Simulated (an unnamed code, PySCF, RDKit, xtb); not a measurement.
# Isomers of B2N2H6F2, a sample narrowed down

Which of a sample of isomers of B2N2H6F2 is the most stable in the gas at 298.15 K, and what are its properties? The sample is small against all isomers, and the most stable one of this formula need not be in it. One structure proposed beforehand is put among the starts (marked given), to see whether the search confirms or beats it.

Plan: many cheap relaxations first (GFN2-xTB), then density-functional screening, relaxation at PBE0-D4/def2-SVP, vibrations (at GFN2-xTB) and a final energy. The numbers are computed, not measured.

4 further runs of the same task are left out: 4 set aside as unsound or not needed.

## (1) Possible bonding patterns

Isomers were drawn by moving bonds and hydrogen atoms under normal valences; this is a sample, not all of them. O–O, O–halogen and N–halogen bonds and N–N–N chains are not drawn. That gives 12 candidates.

| label | SMILES | spin |
| --- | --- | --- |
| c015 | [NH3+][B@-]1(F)[NH2+][B@H-]1F | singlet |
| c168 | [NH3+]/[BH-]=[NH+]/[BH-](F)F | singlet |
| c231 | F[BH-]1[NH2+][BH-](F)[NH2+]1 | singlet |
| c295 | [NH2+]=[BH-][B-]([NH3+])(F)F | singlet |
| c349 | F[B@H-]1[NH2+][B@@H-](F)[NH2+]1 | singlet |
| c356 | [NH3+][B@-]1(F)[NH2+][B@@H-]1F | singlet |
| c420 | [NH2+]=[B-](F)[NH2+][BH2-]F | singlet |
| c482 | [NH3+]/[BH-]=[NH+]\[BH-](F)F | singlet |
| c541 | [NH2+]=[BH-][NH2+][BH-](F)F | singlet |
| c588 | [NH3+][B@H-](F)/[NH+]=[BH-]/F | singlet |
| c778 | [NH3+][B@H-](F)/[NH+]=[BH-]\F | singlet |
| c863 | F[B@H-]1[NH2+][B@H-](F)[NH2+]1 | singlet |

Candidates are built by distance geometry, with a force field where one applies, in up to four conformers (letters a to d).

## (2) Cheap relaxation of all starts

All 52 starts are relaxed the same way. One of them, c051a (drawn by moving bonds of c541b, generation 1, embedded by distance geometry and UFF), in full:

start.xyz

```xyz
12
c051a
B      1.416832     1.267147    -1.929337
B     -1.483254     1.410656    -0.494920
F     -2.129168     0.170599    -0.882865
F     -2.266240     2.056163     0.524172
N      0.701331     0.526696    -0.979801
N     -0.029828     1.132889     0.040405
H      2.013820     0.611579    -2.694441
H      1.377217     2.368329    -1.960690
H      0.763942    -0.526650    -0.976629
H      0.399198     1.991407     0.342414
H     -0.124669     0.489927     0.820564
H     -1.448583     2.161495    -1.457285
```

On the command line:

```bash
xtb start.xyz --gfn 2 --opt
```

The program printed, cut to the lines that bear on the results:

```text
* xtb version 6.7.1
[...]
          :  # basis functions                  30          :
[...]
          :  # electrons                        36          :
[...]
          :  Hamiltonian                  GFN2-xTB          :
[...]
          :  net charge                          0          :
          :  unpaired electrons                  0          :
[...]
   *** convergence criteria satisfied after 12 iterations ***
[...]
   *** GEOMETRY OPTIMIZATION CONVERGED AFTER 21 ITERATIONS ***
[...]
   *** convergence criteria satisfied after 3 iterations ***
[...]
         ::                     SUMMARY                     ::
         :::::::::::::::::::::::::::::::::::::::::::::::::::::
         :: total energy             -20.948484135291 Eh    ::
         :: gradient norm              0.000672961393 Eh/a0 ::
         :: HOMO-LUMO gap              5.427414209263 eV    ::
         ::.................................................::
         :: SCC energy               -21.087927864436 Eh    ::
         :: -> isotropic ES            0.101417889069 Eh    ::
         :: -> anisotropic ES          0.004645786347 Eh    ::
         :: -> anisotropic XC          0.003943644310 Eh    ::
         :: -> dispersion             -0.005617671893 Eh    ::
         :: repulsion energy           0.139443729145 Eh    ::
         :: add. restraining           0.000000000000 Eh    ::
         :: total charge              -0.000000000000 e     ::
         :::::::::::::::::::::::::::::::::::::::::::::::::::::
[...]
        18        2.0000           -0.4202236             -11.4349 (HOMO)
        19                         -0.2207698              -6.0075 (LUMO)
[...]
     #   Z          covCN         q      C6AA      α(0)
     1   5          2.722     0.201    18.377     7.184
     2   5          3.152     0.469    14.835     6.424
     3   9          0.722    -0.373    13.200     4.290
     4   9          0.722    -0.372    13.182     4.288
     5   7          2.678    -0.152    24.285     7.319
     6   7          3.474    -0.103    23.242     7.160
     7   1          0.941    -0.075     4.768     3.414
     8   1          0.939    -0.094     5.344     3.614
     9   1          0.860     0.197     1.120     1.658
    10   1          0.860     0.208     1.064     1.616
    11   1          0.859     0.212     1.049     1.605
    12   1          0.934    -0.118     6.224     3.901
[...]
     #   Z sym  total        # sym  WBO       # sym  WBO       # sym  WBO
 ---------------------------------------------------------------------------
     1   5      3.413 --     5      1.426     8      0.971     7      0.970
     2   5      3.331 --    12      0.941     4      0.897     3      0.895
                             6      0.582
     3   9      0.976 --     2      0.895
     4   9      0.978 --     2      0.897
     5   7      3.391 --     1      1.426     6      1.011     9      0.933
     6   7      3.546 --     5      1.011    10      0.935    11      0.929
                             2      0.582
     7   1      0.994 --     1      0.970
     8   1      0.991 --     1      0.971
     9   1      0.961 --     5      0.933
    10   1      0.957 --     6      0.935
    11   1      0.955 --     6      0.929
[...]
molecular dipole:
                 x           y           z       tot (Debye)
 q only:        1.811       0.187      -0.211
   full:        1.898       0.135       0.039       4.838
molecular quadrupole (traceless):
[...]
          | TOTAL ENERGY              -20.948484135291 Eh   |
          | GRADIENT NORM               0.000672961393 Eh/α |
          | HOMO-LUMO GAP               5.427414209263 eV   |
           -------------------------------------------------
[...]
```

## (3) The minima found

52 of the 52 relaxations converged; 11 ended on a minimum already found. 41 distinct structures remain, the lowest 22 here:

| label | start | SMILES after | spin | energy (kcal/mol) |
| --- | --- | --- | --- | --- |
| c231a | given | F[BH-]1[NH2+][BH-](F)[NH2+]1 | singlet | 0.0 |
| c863a | drawn | F[B@H-]1[NH2+][B@H-](F)[NH2+]1 | singlet | 0.1 |
| c425a | drawn | F[B-]1(F)[NH2+][BH2-][NH2+]1 | singlet | 1.3 |
| c541b | drawn | [NH2+]=[BH-][NH2+][BH-](F)F | singlet | 8.6 |
| c541c | drawn | [NH2+]=[BH-][NH2+][BH-](F)F | singlet | 9.5 |
| c541a | drawn | [NH2+]=[BH-][NH2+][BH-](F)F | singlet | 10.1 |
| c778a | drawn | [NH3+][B@H-](F)/[NH+]=[BH-]\F | singlet | 10.9 |
| c778c | drawn | [NH3+][B@H-](F)/[NH+]=[BH-]\F | singlet | 11.8 |
| c452a | drawn | [NH3+][BH2-][NH+]=[B-](F)F | singlet | 12.6 |
| c420c | drawn | [NH2+]=[B-](F)[NH2+][BH2-]F | singlet | 13.5 |
| c588a | drawn | [NH3+][B@H-](F)/[NH+]=[BH-]/F | singlet | 13.9 |
| c588c | drawn | [NH3+][B@H-](F)/[NH+]=[BH-]/F | singlet | 14.4 |
| c420d | drawn | [NH2+]=[B-](F)[NH2+][BH2-]F | singlet | 15.4 |
| c097b | drawn | [BH2-]=[NH+][B-]([NH3+])(F)F | singlet | 16.9 |
| c482b | drawn | [NH3+]/[BH-]=[NH+]\[BH-](F)F | singlet | 20.1 |
| c097a | drawn | [BH2-]=[NH+][B-]([NH3+])(F)F | singlet | 23.2 |
| c352b | drawn | [NH3+][B-](F)=[NH+][BH2-]F | singlet | 38.7 |
| c168a | drawn | [NH3+]/[BH-]=[NH+]/[BH-](F)F | singlet | 40.6 |
| c168b | drawn | [NH3+]/[BH-]=[NH+]/[BH-](F)F | singlet | 41.3 |
| c051a | drawn | [BH2-]=[NH+][NH2+][BH-](F)F | singlet | 44.2 |
| c051b | drawn | [BH2-]=[NH+][NH2+][BH-](F)F | singlet | 45.2 |
| c282b | drawn | [NH2+]=[B-](F)[BH-]([NH3+])F | singlet | 46.5 |

## (4) Second filter: single points

A choice of the minima (the low ones first, few conformers of a pattern, up to a cap) and the lowest that fell apart get a single point at r2SCAN-D4/def2-SVP on the tight-binding geometry, and one at HF/STO-3G for comparison. The lowest singlets are also tried as triplets at the same geometry (label ending in t). Within 30 kcal/mol but not screened, among others: c541a, c588c, c420d, c097b, c482b, c097a. The first, c231a:

input.yaml

```yaml
crystal:
  periodic: [false, false, false]
  atoms:
    - symbol: B
      position_ang: [-0.303591, -0.468897, 0.964777]
    - symbol: B
      position_ang: [0.572921, 0.429254, -0.850340]
    - symbol: F
      position_ang: [-1.619932, -0.708286, 1.268140]
    - symbol: F
      position_ang: [-0.052522, 0.898732, -1.977879]
    - symbol: "N"
      position_ang: [0.051301, -1.029107, -0.482432]
    - symbol: "N"
      position_ang: [-0.105800, 1.027592, 0.459500]
    - symbol: H
      position_ang: [0.454455, -0.797848, 1.810020]
    - symbol: H
      position_ang: [0.693431, -1.807430, -0.557581]
    - symbol: H
      position_ang: [-0.792111, -1.255485, -1.001584]
    - symbol: H
      position_ang: [1.750320, 0.530182, -0.873792]
    - symbol: H
      position_ang: [-0.999571, 1.458631, 0.241507]
    - symbol: H
      position_ang: [0.427900, 1.667363, 1.033665]
basis:
  gaussian:
    orbitals: def2-SVP
scf:
  lower_state_search: "off"
hamiltonian:
  xc: {name: r2SCAN}
  dispersion: d4
total_charge: 0
output:
  orbitals: {seedname: orbitals}
```

On the command line:

```bash
dft run input.yaml --threads 2 --pin off --max-ram 5220MiB --events-out events.jsonl --progress --plain --runs-dir runs
```

The program printed, cut to the lines that bear on the results:

```text
Warning: RAYON_NUM_THREADS=2 ignored (pool sized by the plan → 2); use --threads N
Functional definition: r2SCAN
  name "r2SCAN"
[...]
1296 factors; their error is unknown
[...]
mean field -9857.81322036 eV, -362.2679539825 hartree, gradient 2.5e-6 eV, S^2 0.000000; 0 other end points of the search recorded, 0 dependent functions left out
reference -9857.81323020 eV, -362.2679543442 hartree; 24, 24 occupied and 90, 90 virtual orbitals, 1296 factors
Total energy: -9857.86852692 eV, -362.2699864610 hartree
Checks for a lower state left out: stability, starts, cluster_reference, orbital_swaps, neighbouring_geometries, increment
```

It took 3.6 s on 2 threads of Arm Neoverse N1, shared host; peak memory 0.14 GiB.

Relative energies in kcal/mol, each column from its lowest structure that stays in one piece:

```csv
label,SMILES,spin,GFN2-xTB,HF/STO-3G,r2SCAN-D4/def2-SVP
c425a,F[B-]1(F)[NH2+][BH2-][NH2+]1,singlet,1.3,0.0,0.0
c231a,F[BH-]1[NH2+][BH-](F)[NH2+]1,singlet,0.0,5.9,5.7
c863a,F[B@H-]1[NH2+][B@H-](F)[NH2+]1,singlet,0.1,6.7,6.3
c452a,[NH3+][BH2-][NH+]=[B-](F)F,singlet,12.6,28.8,14.1
c778a,[NH3+][B@H-](F)/[NH+]=[BH-]\F,singlet,10.9,37.1,15.4
c778c,[NH3+][B@H-](F)/[NH+]=[BH-]\F,singlet,11.8,37.1,15.5
c541c,[NH2+]=[BH-][NH2+][BH-](F)F,singlet,9.5,41.4,16.2
c541b,[NH2+]=[BH-][NH2+][BH-](F)F,singlet,8.6,42.3,16.5
c588a,[NH3+][B@H-](F)/[NH+]=[BH-]/F,singlet,13.9,37.4,18.0
c420c,[NH2+]=[B-](F)[NH2+][BH2-]F,singlet,13.5,38.9,19.5
c231at,F[BH-]1[NH2+][BH-](F)[NH2+]1,triplet,–,–,187.9
c425at,F[B-]1(F)[NH2+][BH2-][NH2+]1,triplet,–,–,195.5
```

## (5) Relaxing the best candidates

4 candidates are relaxed at PBE0-D4/def2-SVP (chosen among the lowest in one piece). The first, c231a:

Edit input.yaml of step 4 so:

```diff
@@ -28,11 +28,5 @@
 basis:
-  gaussian:
-    orbitals: def2-SVP
-scf:
-  lower_state_search: "off"
-hamiltonian:
-  xc: {name: r2SCAN}
-  dispersion: d4
-total_charge: 0
-output:
-  orbitals: {seedname: orbitals}
+  gaussian: {orbitals: def2-SVP}
+hamiltonian: {xc: {name: PBE0}, dispersion: d4}
+scf: {lower_state_search: off}
+relax: {f_tol: 0.006}
```

On the command line:

```bash
dft run input.yaml --threads 2 --pin off --max-ram 5220MiB --events-out events.jsonl --progress --plain --runs-dir runs
```

The program printed, cut to the lines that bear on the results:

```text
Warning: RAYON_NUM_THREADS=2 ignored (pool sized by the plan → 2); use --threads N
[...]
Functional definition: PBE0
  name "PBE0"
[...]
1254 factors; integrals over basis functions are off by at most 3.6e-4 eV
[...]
mean field -9852.34709504 eV, -362.0670775818 hartree, gradient 3.1e-6 eV, S^2 0.000000; 0 other end points of the search recorded, 0 dependent functions left out
[...]
reference -9852.34712077 eV, -362.0670785276 hartree; 24, 24 occupied and 90, 90 virtual orbitals, 1254 factors
relax step   1: F+E_penalty+E_count = -9852.53457669 eV  Δ(F+E_penalty+E_count) = +0.000e0 eV  max|allowed force component| = 8.954e-1 eV/Å  Δτ_max = 0.0000 Å  (15 SCF iters, accepted)
[...]
relax step   7: F+E_penalty+E_count = -9852.58945895 eV  Δ(F+E_penalty+E_count) = -9.416e-5 eV  max|allowed force component| = 1.828e-3 eV/Å  Δτ_max = 0.0087 Å  (13 SCF iters, accepted)
[...]
Atom 3 at    -0.108440     0.898414    -1.987872 Å, force     0.000326    -0.000681     0.000446 eV/Å
Atom 4 at     0.054009    -1.037590    -0.485408 Å, force    -0.001636    -0.001678    -0.001698 eV/Å
Atom 5 at    -0.104417     1.035758     0.464209 Å, force    -0.002433     0.002265     0.000033 eV/Å
Atom 6 at     0.461537    -0.798213     1.811753 Å, force    -0.000373    -0.000832     0.000271 eV/Å
Atom 7 at     0.745089    -1.781236    -0.519749 Å, force     0.000080    -0.000432    -0.000169 eV/Å
Atom 8 at    -0.766572    -1.321782    -1.022282 Å, force     0.000456    -0.000522    -0.000044 eV/Å
Atom 9 at     1.756431     0.529028    -0.869952 Å, force     0.000217    -0.000384    -0.000972 eV/Å
Atom 10 at    -0.983753     1.520542     0.279531 Å, force     0.000385     0.000402     0.000414 eV/Å
Atom 11 at     0.484558     1.628361     1.041886 Å, force    -0.000030     0.000301     0.000114 eV/Å
Dipole moment:     0.131231    -0.015593     0.055650 e Å
Checks for a lower state left out: stability, starts, cluster_reference, orbital_swaps, neighbouring_geometries, increment
```

It took 32 s on 2 threads of Arm Neoverse N1, shared host; peak memory 0.23 GiB.

Energy change by step (eV): 0.0000, -0.0478, -0.0536, -0.0543, -0.0547, -0.0548, -0.0549, -0.0549.

After the run. Bond lengths: B1–F3 1.376 Å, B2–F4 1.376 Å, B1–N5 1.597 Å, B2–N5 1.597 Å, B1–N6 1.597 Å, B2–N6 1.597 Å, B1–H7 1.219 Å, N5–H8 1.016 Å, N5–H9 1.021 Å, B2–H10 1.219 Å, N6–H11 1.021 Å, N6–H12 1.016 Å. Some angles: F3–B1–N5 111.2°, F3–B1–N6 111.2°, N5–B1–N6 91.4°, F4–B2–N5 111.2°, F4–B2–N6 111.2°, N5–B2–N6 91.4°, B1–N5–B2 87.7°, B1–N6–B2 87.7°, F3–B1–H7 116.3°, N5–B1–H7 112.1°.

## (6) The relaxed candidates

```csv
label,spin,r2SCAN-D4/def2-SVP (kcal/mol),"PBE0-D4/def2-SVP, relaxed (kcal/mol)",time
c425a,singlet,0.0,0.0,21 s
c231a,singlet,5.7,5.5,32 s
c863a,singlet,6.3,6.2,24 s
c452a,singlet,14.1,14.3,44 s
```

c425a: Bond lengths: B1–F3 1.366 Å, B1–F4 1.366 Å, B1–N5 1.589 Å, B2–N5 1.603 Å, B1–N6 1.589 Å, B2–N6 1.603 Å, N5–H7 1.017 Å, N5–H8 1.017 Å, B2–H9 1.215 Å, B2–H10 1.215 Å, N6–H11 1.017 Å, N6–H12 1.017 Å. Some angles: F3–B1–F4 115.4°, F3–B1–N5 111.5°, F3–B1–N6 111.5°, F4–B1–N5 111.5°, F4–B1–N6 111.5°, N5–B1–N6 93.2°, B1–N5–B2 87.4°, N5–B2–N6 92.1°, B1–N6–B2 87.4°, B1–N5–H7 113.7°.

c231a: Bond lengths: B1–F3 1.376 Å, B2–F4 1.376 Å, B1–N5 1.597 Å, B2–N5 1.597 Å, B1–N6 1.597 Å, B2–N6 1.597 Å, B1–H7 1.219 Å, N5–H8 1.016 Å, N5–H9 1.021 Å, B2–H10 1.219 Å, N6–H11 1.021 Å, N6–H12 1.016 Å. Some angles: F3–B1–N5 111.2°, F3–B1–N6 111.2°, N5–B1–N6 91.4°, F4–B2–N5 111.2°, F4–B2–N6 111.2°, N5–B2–N6 91.4°, B1–N5–B2 87.7°, B1–N6–B2 87.7°, F3–B1–H7 116.3°, N5–B1–H7 112.1°.

c863a: Bond lengths: B1–F3 1.377 Å, B2–F4 1.377 Å, B1–N5 1.599 Å, B2–N5 1.599 Å, B1–N6 1.599 Å, B2–N6 1.599 Å, B1–H7 1.220 Å, N5–H8 1.018 Å, N5–H9 1.018 Å, B2–H10 1.220 Å, N6–H11 1.018 Å, N6–H12 1.018 Å. Some angles: F3–B1–N5 110.2°, F3–B1–N6 110.2°, N5–B1–N6 91.9°, F4–B2–N5 110.2°, F4–B2–N6 110.2°, N5–B2–N6 91.9°, B1–N5–B2 88.1°, B1–N6–B2 88.1°, F3–B1–H7 116.2°, N5–B1–H7 112.9°.

c452a: Bond lengths: B2–F3 1.355 Å, B2–F4 1.334 Å, B1–N5 1.638 Å, B1–N6 1.521 Å, B2–N6 1.383 Å, N5–H7 1.021 Å, N5–H8 1.020 Å, N5–H9 1.024 Å, B1–H10 1.228 Å, B1–H11 1.224 Å, N6–H12 1.012 Å. Some angles: F3–B2–F4 115.4°, F3–B2–N6 119.9°, F4–B2–N6 124.6°, N5–B1–N6 105.7°, B1–N6–B2 126.1°, B1–N5–H7 111.8°, B1–N5–H8 111.4°, B1–N5–H9 107.9°, N5–B1–H10 103.2°, N5–B1–H11 106.2°.

## (7) Are they minima? Harmonic frequencies

The lowest few in one piece go on as finalists. In this search the thermal terms come from GFN2-xTB at its own nearest minimum. The first, c231a:

start.xyz

```xyz
12
c231a
B     -0.337850    -0.466295     0.953332
B      0.541056     0.434540    -0.866879
F     -1.664848    -0.696827     1.235433
F     -0.108440     0.898414    -1.987872
N      0.054009    -1.037590    -0.485408
N     -0.104417     1.035758     0.464209
H      0.461537    -0.798213     1.811753
H      0.745089    -1.781236    -0.519749
H     -0.766572    -1.321782    -1.022282
H      1.756431     0.529028    -0.869952
H     -0.983753     1.520542     0.279531
H      0.484558     1.628361     1.041886
```

On the command line:

```bash
xtb start.xyz --gfn 2 --ohess tight
```

The program printed, cut to the lines that bear on the results:

```text
* xtb version 6.7.1
[...]
          :  # basis functions                  30          :
[...]
          :  # electrons                        36          :
[...]
          :  Hamiltonian                  GFN2-xTB          :
[...]
          :  net charge                          0          :
          :  unpaired electrons                  0          :
[...]
   *** convergence criteria satisfied after 11 iterations ***
[...]
   *** GEOMETRY OPTIMIZATION CONVERGED AFTER 9 ITERATIONS ***
[...]
   *** convergence criteria satisfied after 3 iterations ***
[...]
         ::                     SUMMARY                     ::
         :::::::::::::::::::::::::::::::::::::::::::::::::::::
         :: total energy             -21.018961306850 Eh    ::
         :: gradient norm              0.000258122214 Eh/a0 ::
         :: HOMO-LUMO gap             10.551213685458 eV    ::
         ::.................................................::
         :: SCC energy               -21.150603442516 Eh    ::
         :: -> isotropic ES            0.106048788749 Eh    ::
         :: -> anisotropic ES          0.003700497601 Eh    ::
         :: -> anisotropic XC         -0.002379536282 Eh    ::
         :: -> dispersion             -0.006155636604 Eh    ::
         :: repulsion energy           0.131642135666 Eh    ::
         :: add. restraining           0.000000000000 Eh    ::
         :: total charge              -0.000000000000 e     ::
         :::::::::::::::::::::::::::::::::::::::::::::::::::::
[...]
        18        2.0000           -0.4145156             -11.2795 (HOMO)
        19                         -0.0267656              -0.7283 (LUMO)
[...]
molecular dipole:
                 x           y           z       tot (Debye)
 q only:        0.630      -0.075       0.267
   full:        0.410      -0.049       0.174       1.140
molecular quadrupole (traceless):
[...]
          | TOTAL ENERGY              -21.018961306850 Eh   |
          | TOTAL ENTHALPY            -20.924228609852 Eh   |
          | TOTAL FREE ENERGY         -20.960386539979 Eh   |
          | GRADIENT NORM               0.000258112573 Eh/α |
[...]
```

## (8) Thermal terms of the finalists

As xtb prints them, at 298.15 K, with its own treatment of low modes:

| label | SMILES | spin | lowest mode (cm⁻¹) | zero-point (kcal/mol) | G − E (kcal/mol) |
| --- | --- | --- | --- | --- | --- |
| c425a | F[B-]1(F)[NH2+][BH2-][NH2+]1 | singlet | 93 | 54.9 | 36.7 |
| c231a | F[BH-]1[NH2+][BH-](F)[NH2+]1 | singlet | 87 | 55.0 | 36.8 |
| c863a | F[B@H-]1[NH2+][B@H-](F)[NH2+]1 | singlet | 67 | 54.9 | 36.5 |
| c452a | [NH3+][BH2-][NH+]=[B-](F)F | singlet | 43 | 54.1 | 34.4 |

## (9) The final energy

Single points at CCSD(T)/def2-SVP + MP2/def2-TZVPP - MP2/def2-SVP on the refined geometries decide the order.

c425a, CCSD(T)/def2-SVP:

input.yaml

```yaml
crystal:
  periodic: [false, false, false]
  atoms:
    - {symbol: B, position_ang: [0.011058, 1.021125, -0.941624]}
    - {symbol: B, position_ang: [-0.329575, -0.671998, 0.429262]}
    - {symbol: F, position_ang: [-1.003815, 1.613315, -1.638311]}
    - {symbol: F, position_ang: [1.253323, 1.549068, -1.151593]}
    - {symbol: "N", position_ang: [-0.325483, 0.921389, 0.608048]}
    - {symbol: "N", position_ang: [0.007987, -0.556110, -1.133901]}
    - {symbol: H, position_ang: [0.402382, 1.298410, 1.210430]}
    - {symbol: H, position_ang: [-1.216566, 1.341475, 0.861606]}
    - {symbol: H, position_ang: [-1.434959, -1.141505, 0.615828]}
    - {symbol: H, position_ang: [0.577950, -1.194467, 1.046121]}
    - {symbol: H, position_ang: [0.906499, -0.935342, -1.423114]}
    - {symbol: H, position_ang: [-0.712947, -0.889885, -1.769229]}
basis:
  gaussian: {orbitals: def2-SVP}
correlation: {method: ccsd_t, frozen_orbitals: {F: 1, B: 1, "N": 1, H: 0}}
```

On the command line:

```bash
dft run input.yaml --threads 2 --pin off --max-ram 5220MiB --events-out events.jsonl --progress --plain --runs-dir runs
```

The program printed, cut to the lines that bear on the results:

```text
Warning: RAYON_NUM_THREADS=2 ignored (pool sized by the plan → 2); use --threads N
Functional definition: HF
  name "HF"
[...]
1136 factors; integrals over basis functions are off by at most 1.1e-3 eV
[...]
mean field -9812.23204811 eV, -360.5928767984 hartree, gradient 7.5e-7 eV, S^2 0.000000; 0 other end points of the search recorded, 0 dependent functions left out
6 core orbitals not correlated: weight in the atoms' cores, before any rotation towards them, 1.000 or more for the frozen orbitals, at most 0.000 for the correlated occupied ones
reference -9812.23204811 eV, -360.5928767984 hartree; 18, 18 occupied and 90, 90 virtual orbitals, 1136 factors
second order -24.58924992 eV of doubles, -0.00000000 eV of singles
cycle   1  -25.07940663 eV  change   -4.9e-1 eV  update   9.8e-2
[...]
cycle   9  -25.71590258 eV  change    7.3e-6 eV  update   8.5e-6
perturbative correction -0.57468213 eV, -0.0211191786 hartree
Total energy: -9838.52263282 eV, -361.5590379660 hartree
```

Run time: 32 s. Hardware: 2 threads of Arm Neoverse N1, shared host; peak memory 0.68 GiB.

[end of part 1 of 2]
